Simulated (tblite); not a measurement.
# TlCl (SMILES [Cl][Tl]): a chain of runs

Aim: a geometry optimisation (GFN2-xTB), then the harmonic vibrations, then a short trajectory (GFN2-xTB), then the response to a field (GFN2-xTB) of TlCl. 

The results are computed with tblite 0.8.0.

6 further runs of the same task are left out: 2 that didn't finish, 4 set aside as unsound or not needed.

## 1. The structure to begin with

The species is TlCl (2 atoms), meant as a singlet with charge 0. SMILES: `[Cl][Tl]`. The shape is built from the SMILES string. The run starts from this shape.

Bond lengths: Cl1–Tl2 2.404 Å.

## 2. A geometry optimisation at GFN2-xTB (ALPB ch2cl2) (run 1)

Contents of run.py:

```python
import json
import numpy as np
from ase import Atoms
from rdkit import Chem
from rdkit.Chem import AllChem
from tblite.ase import TBLite
from ase.units import kcal, mol as mol_
from ase.units import Debye
from ase.optimize import LBFGS

m = Chem.AddHs(Chem.MolFromSmiles('[Cl][Tl]'))
AllChem.EmbedMolecule(m, randomSeed=1743)
atoms = Atoms([a.GetSymbol() for a in m.GetAtoms()], positions=m.GetConformer().GetPositions())
start = atoms.get_positions()

atoms.calc = TBLite(
    method="GFN2-xTB",
    multiplicity=1,
    accuracy=0.1,
    solvation=("alpb", "ch2cl2"),
    verbosity=0,
)
opt = LBFGS(atoms, trajectory="opt.traj", logfile="-")
done = opt.run(fmax=0.005, steps=500)
print("converged:", done, "after", opt.nsteps, "steps")
print(f"Potential energy: {atoms.get_potential_energy() / (kcal / mol_):.6f} kcal/mol")
print(f"Dipole: {np.linalg.norm(atoms.get_dipole_moment()) / Debye:.4f} D")
print("Charges:", np.round(atoms.get_charges(), 4))
print("Final positions (angstrom):")
for a in atoms:
    print(f"{a.symbol:<2} {a.x:12.6f} {a.y:12.6f} {a.z:12.6f}")
print(f"largest displacement {np.linalg.norm(atoms.positions - start, axis=1).max():.4f} angstrom")
json.dump(dict(energy=atoms.get_potential_energy(), forces=atoms.get_forces().tolist(), dipole=atoms.get_dipole_moment().tolist(), charges=atoms.get_charges().tolist(),
               symbols=atoms.get_chemical_symbols(), start=start.tolist(), final=atoms.positions.tolist(), success=bool(done)), open("results.json", "w"))
```

On the command line:

```sh
python run.py
```

Standard output:

```text
[18:11:04] UFFTYPER: Warning: hybridization set to SP3 for atom 1
[18:11:04] UFFTYPER: Unrecognized charge state for atom: 1
       Step     Time          Energy          fmax
LBFGS:    0 hh:mm:ss     -169.033181        1.744000
LBFGS:    1 hh:mm:ss     -169.112344        1.437255
LBFGS:    2 hh:mm:ss     -169.305591        0.298666
LBFGS:    3 hh:mm:ss     -169.317040        0.080420
LBFGS:    4 hh:mm:ss     -169.318028        0.007784
LBFGS:    5 hh:mm:ss     -169.318037        0.000242
converged: True after 5 steps
Potential energy: -3904.566732 kcal/mol
Dipole: 9.7767 D
Charges: [-0.7632  0.7632]
Final positions (angstrom):
Cl     1.386842     0.000000    -0.000000
Tl    -1.386842    -0.000000     0.000000
largest displacement 0.1848 angstrom
```

Run time: 0.99 s. Hardware: 1 thread of Intel Xeon Platinum 8259CL at 2.50GHz (Skylake/Cascade Lake), shared host; peak memory 0.14 GiB.

Step by step:

```
step  energy from the first frame kept (eV)  largest force (eV/Å)
   0                                 0.0000                1.7440
   1                                -0.0792                1.4373
   2                                -0.2724                0.2987
   3                                -0.2839                0.0804
   4                                -0.2848                0.0078
   5                                -0.2849                0.0002
```

After the run. Bond lengths: Cl1–Tl2 2.774 Å.

## 3. Vibrational wavenumbers at GFN2-xTB (ALPB ch2cl2) (run 2)

Contents of input.xyz:

```xyz
2

Cl     1.386842     0.000000     0.000000
Tl    -1.386842     0.000000     0.000000
```

Contents of xtb_job.py:

```python
"""GFN2-xTB harmonic vibrations with ASE"""
import json
import numpy as np
from ase.io import read
from tblite.ase import TBLite
from ase.units import Debye
from ase.vibrations import Vibrations
from ase.thermochemistry import IdealGasThermo

molecule = read("input.xyz")
start = molecule.get_positions()

molecule.calc = TBLite(
    method="GFN2-xTB",
    charge=0,
    multiplicity=1,
    accuracy=0.1,
    solvation=("alpb", "ch2cl2"),
    verbosity=0,
)
print(f"E: {molecule.get_potential_energy():.6f} eV")
print(f"Dipole: {np.linalg.norm(molecule.get_dipole_moment()) / Debye:.4f} D")
for a, q in zip(molecule, molecule.get_charges()):
    print(f"{a.symbol}{a.index + 1} {q:+.4f}")
vib = Vibrations(molecule, delta=0.005, nfree=2)
vib.run()
vib.summary()
nvib = 3 * len(molecule) - 5
keep = np.sort(np.argsort(np.abs(vib.get_energies()))[-nvib:])  # drop translations and rotations, keep imaginary modes
hnu = vib.get_energies()[keep]
thermo = IdealGasThermo(vib_energies=hnu, potentialenergy=molecule.get_potential_energy(), atoms=molecule, geometry="linear",
                        symmetrynumber=1, spin=0.0, ignore_imag_modes=True)
G = thermo.get_gibbs_energy(temperature=273.15, pressure=100000.0)
H, S = thermo.get_enthalpy(273.15, verbose=False), thermo.get_entropy(273.15, 100000.0, verbose=False)
json.dump(dict(energy=molecule.get_potential_energy(), forces=molecule.get_forces().tolist(), dipole=molecule.get_dipole_moment().tolist(), charges=molecule.get_charges().tolist(),
               symbols=molecule.get_chemical_symbols(), start=start.tolist(), final=molecule.positions.tolist(), hnu=[[e.real, e.imag] for e in hnu], G=G, H=H, S=S, zpe=thermo.get_ZPE_correction()), open("results.json", "w"))
```

On the command line:

```sh
python xtb_job.py
```

Standard output:

```text
E: -169.318037 eV
Dipole: 9.7767 D
Cl1 -0.7632
Tl2 +0.7632
---------------------
  #    meV     cm^-1
---------------------
  0    0.0i      0.0i
  1    0.0       0.0
  2    0.0       0.0
  3    2.0      15.9
  4    2.0      15.9
  5   20.7     167.3
---------------------
Zero-point energy: 0.012 eV
Enthalpy components at T = 273.15 K:
===============================
Enthalpy components at T = 273.15 K:
===============================
E_pot               -169.318 eV
E_ZPE                  0.010 eV
Cv_trans (0->T)        0.035 eV
Cv_rot (0->T)          0.024 eV
Cv_vib (0->T)          0.015 eV
-------------------------------
U                   -169.234 eV
===============================
(C_v -> C_p)           0.024 eV
-------------------------------
H                   -169.211 eV
===============================

Entropy components at T = 273.15 K and P = 100000.0 Pa:
=================================================
{"":15s}{"S":13s}     {"T*S:13s}
S_trans (1 bar)    0.0018177 eV/K        0.496 eV
S_rot              0.0007644 eV/K        0.209 eV
S_elec             0.0000000 eV/K        0.000 eV
S_vib              0.0000998 eV/K        0.027 eV
S (1 bar -> P)    -0.0000000 eV/K       -0.000 eV
-------------------------------------------------
S                  0.0026819 eV/K        0.733 eV
=================================================

Free energy components at T = 273.15 K and P = 100000.0 Pa:
=======================
    H       -169.211 eV
 -T*S         -0.733 eV
-----------------------
    G       -169.943 eV
=======================
```

Run time: 1.6 s. Hardware: 1 thread of Intel Xeon Platinum 8259CL at 2.50GHz (Skylake/Cascade Lake), shared host.

## 4. A short trajectory at GFN2-xTB (ALPB ch2cl2, coupling 0.01 1/fs, Langevin dynamics, md temperature 300 K, start temperature 300 K) (run 3)

Contents of molecule.xyz:

```xyz
2

Cl     1.386842     0.000000     0.000000
Tl    -1.386842     0.000000     0.000000
```

Contents of job.py:

```python
import json
import numpy as np
from ase.io import read
from tblite.ase import TBLite
from ase.units import Debye
from ase import units
from ase.md.velocitydistribution import MaxwellBoltzmannDistribution, Stationary, ZeroRotation
from ase.md.langevin import Langevin

mol = read("molecule.xyz")
start = mol.get_positions()

mol.calc = TBLite(
    method="GFN2-xTB",
    multiplicity=1,
    solvation=("alpb", "ch2cl2"),
    verbosity=0,
)
MaxwellBoltzmannDistribution(mol, temperature_K=300, rng=np.random.default_rng(690))
Stationary(mol)
ZeroRotation(mol)
dyn = Langevin(mol, timestep=0.5 * units.fs, temperature_K=300, friction=0.01 / units.fs, fixcm=False, rng=np.random.default_rng(690), trajectory="md.traj", logfile="-", loginterval=10)
dyn.run(400)
print(f"Energy: {mol.get_potential_energy():.6f} eV")
print(f"Dipole: {np.linalg.norm(mol.get_dipole_moment()) / Debye:.4f} D")
print("Charges:", np.round(mol.get_charges(), 4))
print("Final positions (angstrom):")
for a in mol:
    print(f"{a.symbol:<2} {a.x:12.6f} {a.y:12.6f} {a.z:12.6f}")
json.dump(dict(energy=mol.get_potential_energy(), forces=mol.get_forces().tolist(), dipole=mol.get_dipole_moment().tolist(), charges=mol.get_charges().tolist(),
               symbols=mol.get_chemical_symbols(), start=start.tolist(), final=mol.positions.tolist()), open("results.json", "w"))
```

On the command line:

```sh
python job.py
```

Standard output:

```text
RuntimeWarning: invalid value encountered in divide
  omega = np.dot(np.linalg.inv(basis), np.select([Ip > 0], [Lp / Ip]))
Time[ps]      Etot[eV]     Epot[eV]     Ekin[eV]    T[K]
0.0000        -169.2599    -169.3180       0.0581   224.7
0.0050        -169.2656    -169.3165       0.0509   196.9
0.0100        -169.2431    -169.3126       0.0696   269.1
0.0150        -169.2428    -169.3055       0.0628   242.8
0.0200        -169.2430    -169.2955       0.0526   203.3
0.0250        -169.2523    -169.2860       0.0337   130.3
0.0300        -169.2546    -169.2772       0.0226    87.4
0.0350        -169.2503    -169.2723       0.0220    85.0
0.0400        -169.2437    -169.2672       0.0235    90.9
0.0450        -169.2366    -169.2626       0.0259   100.2
0.0500        -169.2294    -169.2645       0.0351   135.7
0.0550        -169.2323    -169.2682       0.0359   139.0
0.0600        -169.2290    -169.2749       0.0459   177.4
0.0650        -169.2363    -169.2829       0.0467   180.5
0.0700        -169.2666    -169.2885       0.0219    84.7
0.0750        -169.2524    -169.2928       0.0404   156.4
0.0800        -169.2543    -169.2979       0.0436   168.5
0.0850        -169.2617    -169.3016       0.0399   154.2
0.0900        -169.2736    -169.3047       0.0311   120.5
0.0950        -169.2592    -169.3085       0.0494   190.9
0.1000        -169.2729    -169.3119       0.0390   151.0
0.1050        -169.2584    -169.3150       0.0566   219.0
0.1100        -169.2492    -169.3174       0.0682   263.9
0.1150        -169.2590    -169.3175       0.0585   226.3
0.1200        -169.2444    -169.3160       0.0716   276.8
0.1250        -169.2561    -169.3133       0.0572   221.2
0.1300        -169.2602    -169.3105       0.0504   194.8
0.1350        -169.2635    -169.3086       0.0451   174.6
0.1400        -169.2506    -169.3077       0.0571   220.8
0.1450        -169.2589    -169.3064       0.0475   183.7
0.1500        -169.2358    -169.3035       0.0677   261.9
0.1550        -169.1909    -169.2995       0.1086   419.9
0.1600        -169.2038    -169.2944       0.0907   350.7
0.1650        -169.2225    -169.2895       0.0670   259.1
0.1700        -169.1892    -169.2855       0.0963   372.4
0.1750        -169.2047    -169.2822       0.0775   299.8
0.1800        -169.1976    -169.2792       0.0817   316.0
0.1850        -169.2038    -169.2754       0.0715   276.7
0.1900        -169.1891    -169.2750       0.0859   332.4
0.1950        -169.2253    -169.2770       0.0516   199.7
0.2000        -169.2385    -169.2806       0.0420   162.6
Energy: -169.280563 eV
Dipole: 10.9500 D
Charges: [-0.811  0.811]
Final positions (angstrom):
Cl     1.450527     0.413480     0.309783
Tl    -1.464977     0.084536     0.113845
```

It took 1.9 s on 1 thread of Intel Xeon Platinum 8259CL at 2.50GHz (Skylake/Cascade Lake), shared host.

Steps, from the record of the run:

| step | potential energy change (eV) | largest force (eV/Å) | temperature (K) |
| --- | --- | --- | --- |
| 0 | 0.0000 | 0.0002 | 225 |
| 20 | 0.0054 | 0.1922 | 269 |
| 40 | 0.0225 | 0.4112 | 203 |
| 60 | 0.0409 | 0.5709 | 87 |
| 80 | 0.0508 | 0.6444 | 91 |
| 100 | 0.0535 | 0.6634 | 136 |
| 120 | 0.0432 | 0.5879 | 177 |
| 140 | 0.0295 | 0.4760 | 85 |
| 160 | 0.0201 | 0.3857 | 168 |
| 180 | 0.0133 | 0.3072 | 120 |
| 200 | 0.0061 | 0.2015 | 151 |
| 220 | 0.0006 | 0.0472 | 264 |
| 240 | 0.0021 | 0.1019 | 277 |
| 260 | 0.0075 | 0.1975 | 195 |
| 280 | 0.0103 | 0.2298 | 221 |
| 300 | 0.0145 | 0.2690 | 262 |
| 320 | 0.0236 | 0.3337 | 351 |
| 340 | 0.0325 | 0.3824 | 372 |
| 360 | 0.0388 | 0.4114 | 316 |
| 380 | 0.0430 | 0.4294 | 332 |
| 400 | 0.0375 | 0.4043 | 163 |

## 5. The response to a field at GFN2-xTB (ALPB ch2cl2) (run 4)

Contents of geom.xyz:

```xyz
2
TlCl
Cl     1.386842     0.000000     0.000000
Tl    -1.386842     0.000000     0.000000
```

Contents of run.py:

```python
import json
import numpy as np
from tblite.interface import Calculator
from tblite.library import ffi
from tblite.interface import symbols_to_numbers

symbols = list(map(str, np.loadtxt("geom.xyz", skiprows=2, usecols=0, dtype=str, ndmin=1)))
numbers = np.array(symbols_to_numbers(symbols))
positions = np.loadtxt("geom.xyz", skiprows=2, usecols=(1, 2, 3), ndmin=2) / 0.5291772

def dipole(field):
    calculator = Calculator("GFN2-xTB", numbers, positions, charge=0, uhf=0)
    calculator.set("verbosity", 0)
    calculator.set("accuracy", 0.01)
    calculator.add("alpb-solvation", "ch2cl2")
    calculator.add("electric-field", ffi.new("double[3]", list(field)))
    return calculator.singlepoint()

F = 0.0005  # field step, atomic units
wfn = dipole([0.0, 0.0, 0.0])
alpha = np.array([(dipole(F * v).get('dipole') - dipole(-F * v).get('dipole')) / (2 * F) for v in np.eye(3)])
print(f"E = {wfn.get('energy'):.8f} Eh")
print("polarizability tensor (bohr^3)")
for row in alpha:
    print("".join(f"{v:12.4f}" for v in row))
w = np.linalg.eigvalsh((alpha + alpha.T) / 2)
print("principal values", np.round(w, 3), " isotropic %.3f" % w.mean())
out = {k: np.asarray(wfn.get(k)).tolist() for k in ("energy", "gradient", "charges", "dipole", "orbital-energies", "orbital-occupations")}
out.update(symbols=symbols, positions=(positions * 0.529177210903).tolist(), alpha=alpha.tolist())
json.dump(out, open("results.json", "w"))
```

On the command line:

```sh
python run.py
```

Standard output:

```text
E = -6.22232316 Eh
polarizability tensor (bohr^3)
     66.7292      0.0000      0.0000
      0.0000     40.7464      0.0000
      0.0000      0.0000     40.7464
principal values [40.746 40.746 66.729]  isotropic 49.407
```

Wall time 0.22 s (1 thread of Intel Xeon Platinum 8259CL at 2.50GHz (Skylake/Cascade Lake), shared host).

## 6. Results

| quantity | value |
| --- | --- |
| run 1, GFN2-xTB: total energy at the end | -6.22232 Eh |
| run 1, GFN2-xTB: dipole moment | 9.78 D |
| run 1, GFN2-xTB: bond length | 2.774 Å |
| run 2, GFN2-xTB: largest force on an atom | 0.000 eV/Å |
| run 2, GFN2-xTB: harmonic wavenumber | 167 cm⁻¹ |
| run 2, GFN2-xTB: zero-point energy | 1.0 kJ/mol |
| run 2, GFN2-xTB: ideal-gas entropy at 273.15 K and 100000 Pa (symmetry number 1 as used) | 61.8 cal/(mol K) |
| run 3, GFN2-xTB: potential energy of the last frame | -6.22095 Eh |
| run 4, GFN2-xTB: HOMO energy | -10.55 eV |
| run 4, GFN2-xTB: LUMO energy | -3.09 eV |
| run 4, GFN2-xTB: HOMO–LUMO gap | 7.45 eV |
| run 4, GFN2-xTB: mean static polarisability | 49.4 bohr³ |

**Reading.** The optimisation (run 1, GFN2-xTB) took 5 steps and changed the energy by -0.285 eV. The one mode (run 2, GFN2-xTB) is real, so the shape is a minimum at this level. The run spans only 200 fs, so it is not equilibrated: the temperature averages 256 K over its second half, against 225 K at the start.
